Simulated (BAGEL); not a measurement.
# B3LYP/6-31G(d) (density fitting with qzvpp-jkfit, spherical functions) run of CrClO2F (SMILES [O]=[Cr](=[O])([F])[Cl])

Aim: the energy change on altering one bond length of CrClO2F at B3LYP/6-31G* (density fitting with qzvpp-jkfit, spherical functions), from 2 runs. 

The calculation is run with BAGEL 1.2.2.

6 further runs of the same task are left out: 6 that didn't finish.

### 1 Starting point

CrClO2F has 5 atoms, charge 0, and is taken as a singlet. SMILES: `[O]=[Cr](=[O])([F])[Cl]`. The coordinates come from a PBE0-D4/def2-TZVP relaxation.

Bond lengths: O1–Cr2 1.535 Å, Cr2–O3 1.535 Å, Cr2–F4 1.701 Å, Cr2–Cl5 2.104 Å. Angles: O1–Cr2–O3 108.5°, O1–Cr2–F4 110.3°, O1–Cr2–Cl5 108.7°, O3–Cr2–F4 110.3°, O3–Cr2–Cl5 108.7°, F4–Cr2–Cl5 110.2°.

### 2 The energy at B3LYP/6-31G(d) (density fitting with qzvpp-jkfit, spherical functions)

Input file input.json:

```json
{ "bagel": [

{
  "title": "molecule",
  "basis": "6-31gs.json",
  "df_basis": "qzvpp-jkfit",
  "angstrom": true,
  "geometry": [
    { "atom": "O", "xyz": [   -0.329700,   -0.458500,    1.471800 ] },
    { "atom": "Cr", "xyz": [    0.020100,   -0.119200,    0.015800 ] },
    { "atom": "O", "xyz": [    1.406000,   -0.699100,   -0.301300 ] },
    { "atom": "F", "xyz": [   -1.146500,   -0.769700,   -1.037900 ] },
    { "atom": "Cl", "xyz": [    0.100000,    1.972900,   -0.189800 ] }
  ]
},
{ "title": "ks", "xc_func": "b3lyp" },
{ "title": "print", "file": "orbitals.molden", "orbitals": true }

]}
```

The basis set 6-31G* is read from a file made from the Basis Set Exchange's data (not shown).

Started as:

```bash
$ BAGEL_NUM_THREADS=1 BAGEL input.json > input.out
```

The log of the run:

```text
* using 1 threads per process

  ===============================================================
  ===============================================================

  *** Geometry ***

  { "atom" : "O", "xyz" : [     -0.623043,     -0.866439,      2.781299 ] },
  { "atom" : "Cr", "xyz" : [      0.037983,     -0.225255,      0.029858 ] },
  { "atom" : "O", "xyz" : [      2.656955,     -1.321108,     -0.569374 ] },
  { "atom" : "F", "xyz" : [     -2.166571,     -1.454522,     -1.961347 ] },
  { "atom" : "Cl", "xyz" : [      0.188973,      3.728241,     -0.358670 ] },

  Number of auxiliary basis functions:      623

  Since a DF basis is specified, we compute 2- and 3-index integrals:
    o Being stored without compression. Storage requirement is 0.044 GB

  Number of basis functions:       94
  Number of electrons      :       66

    * METHOD: MOLECULE                             0.47

  *** Kohn-Sham DFT ***

    * Removing 9920 points whose weight is below 1.00e-10
    * Grid points: 64610

  === Nuclear Repulsion ===
   418.6535920416

       - DIIS with orbital gradients will be used.

  === KS iteration (b3lyp / 6-31gs.json) ===
      0      -1621.67827672          0.16979323           0.43
      1      -1660.16163016          0.16952270           0.41
      2      -1612.35331388          0.24151658           0.40
      3      -1720.20496035          0.15049256           0.40
      4      -1736.73270297          0.15441931           0.41
      5      -1753.41617246          0.04594024           0.40
      6      -1743.07344352          0.13644661           0.41
      7      -1754.44007984          0.02924092           0.41
      8      -1754.89200275          0.01191724           0.41
      9      -1754.92103546          0.00730020           0.41
[... 21 lines of this table left out ...]
     31      -1754.96178428          0.00000005           0.41
     32      -1754.96178428          0.00000003           0.41
     33      -1754.96178428          0.00000001           0.42
     34      -1754.96178428          0.00000000           0.42
    * SCF iteration converged.

    * Permanent dipole moment:
           (    0.025380,    -0.075428,     0.034981) a.u.

    * METHOD: KS                                  14.64

    * METHOD: PRINT                                0.01

  ===============================================================
```

Wall time 15 s (1 thread of Arm Neoverse V2, shared host); peak memory 0.35 GiB.

### 3 The distorted shape, same level

Input file dft.json:

```json
{ "bagel": [

{
  "title": "molecule",
  "basis": "6-31gs.json",
  "df_basis": "qzvpp-jkfit",
  "angstrom": true,
  "geometry": [
    { "atom": "O", "xyz": [   -0.341687,   -0.772364,    1.502645 ] },
    { "atom": "Cr", "xyz": [    0.008113,   -0.433064,    0.046645 ] },
    { "atom": "O", "xyz": [    1.394013,   -1.012964,   -0.270455 ] },
    { "atom": "F", "xyz": [   -1.158487,   -1.083564,   -1.007055 ] },
    { "atom": "Cl", "xyz": [    0.100000,    1.972900,   -0.189800 ] }
  ]
},
{
  "title": "ks",
  "xc_func": "b3lyp"
},
{
  "title": "print",
  "file": "orbitals.molden",
  "orbitals": true
}

]}
```

The basis set 6-31G* is read from a file made from the Basis Set Exchange's data (not shown).

Started as:

```bash
$ BAGEL_NUM_THREADS=1 BAGEL dft.json > dft.out
```

The log of the run:

```text
* using 1 threads per process

  ===============================================================
  ===============================================================

  *** Geometry ***

  { "atom" : "O", "xyz" : [     -0.645695,     -1.459556,      2.839588 ] },
  { "atom" : "Cr", "xyz" : [      0.015331,     -0.818372,      0.088146 ] },
  { "atom" : "O", "xyz" : [      2.634303,     -1.914225,     -0.511086 ] },
  { "atom" : "F", "xyz" : [     -2.189223,     -2.047639,     -1.903058 ] },
  { "atom" : "Cl", "xyz" : [      0.188973,      3.728241,     -0.358670 ] },

  Number of auxiliary basis functions:      623

  Since a DF basis is specified, we compute 2- and 3-index integrals:
    o Being stored without compression. Storage requirement is 0.044 GB

  Number of basis functions:       94
  Number of electrons      :       66

    * METHOD: MOLECULE                             0.48

  *** Kohn-Sham DFT ***

    * Removing 9580 points whose weight is below 1.00e-10
    * Grid points: 64950

  === Nuclear Repulsion ===
   399.0281628960

       - DIIS with orbital gradients will be used.

  === KS iteration (b3lyp / 6-31gs.json) ===
      0      -1621.05138034          0.16794262           0.44
      1      -1651.65349608          0.16823585           0.42
      2      -1616.43713616          0.27016584           0.41
      3      -1714.55680613          0.14778744           0.41
      4      -1738.16481762          0.15131944           0.41
      5      -1741.89574329          0.11917602           0.41
      6      -1745.25441141          0.10046963           0.41
      7      -1621.63597818          0.19581196           0.41
      8      -1747.51212362          0.07852879           0.41
      9      -1743.88291968          0.14359681           0.41
[... 38 lines of this table left out ...]
     48      -1754.94559534          0.00000003           0.41
     49      -1754.94559534          0.00000007           0.41
     50      -1754.94559534          0.00000001           0.41
     51      -1754.94559534          0.00000000           0.41
    * SCF iteration converged.

    * Permanent dipole moment:
           (    0.037357,     0.448679,    -0.024390) a.u.

    * METHOD: KS                                  21.77

    * METHOD: PRINT                                0.01

  ===============================================================
```

It took 23 s on 1 thread of Arm Neoverse V2, shared host; peak memory 0.35 GiB.

### 4 Outcome

At B3LYP/6-31G* (density fitting with qzvpp-jkfit, spherical functions):

| quantity | value |
| --- | --- |
| first shape: total energy | -1754.96178 Eh |
| first shape: dipole moment | 0.22 D |
| first shape: HOMO energy | -9.60 eV |
| first shape: LUMO energy | -5.15 eV |
| first shape: HOMO–LUMO gap | 4.45 eV |
| distorted shape: total energy | -1754.94560 Eh |
| distorted shape: dipole moment | 1.15 D |
| distorted shape: HOMO energy | -9.09 eV |
| distorted shape: LUMO energy | -5.66 eV |
| distorted shape: HOMO–LUMO gap | 3.43 eV |
| energy change with the Cr2–Cl5 bond stretched from 2.104 to 2.419 Å | 0.441 eV |

What this shows: With the Cr2–Cl5 bond stretched from 2.104 to 2.419 Å the energy rises by 0.44 eV (42.5 kJ/mol). The first shape isn't relaxed at this level, so the change isn't measured from a minimum.
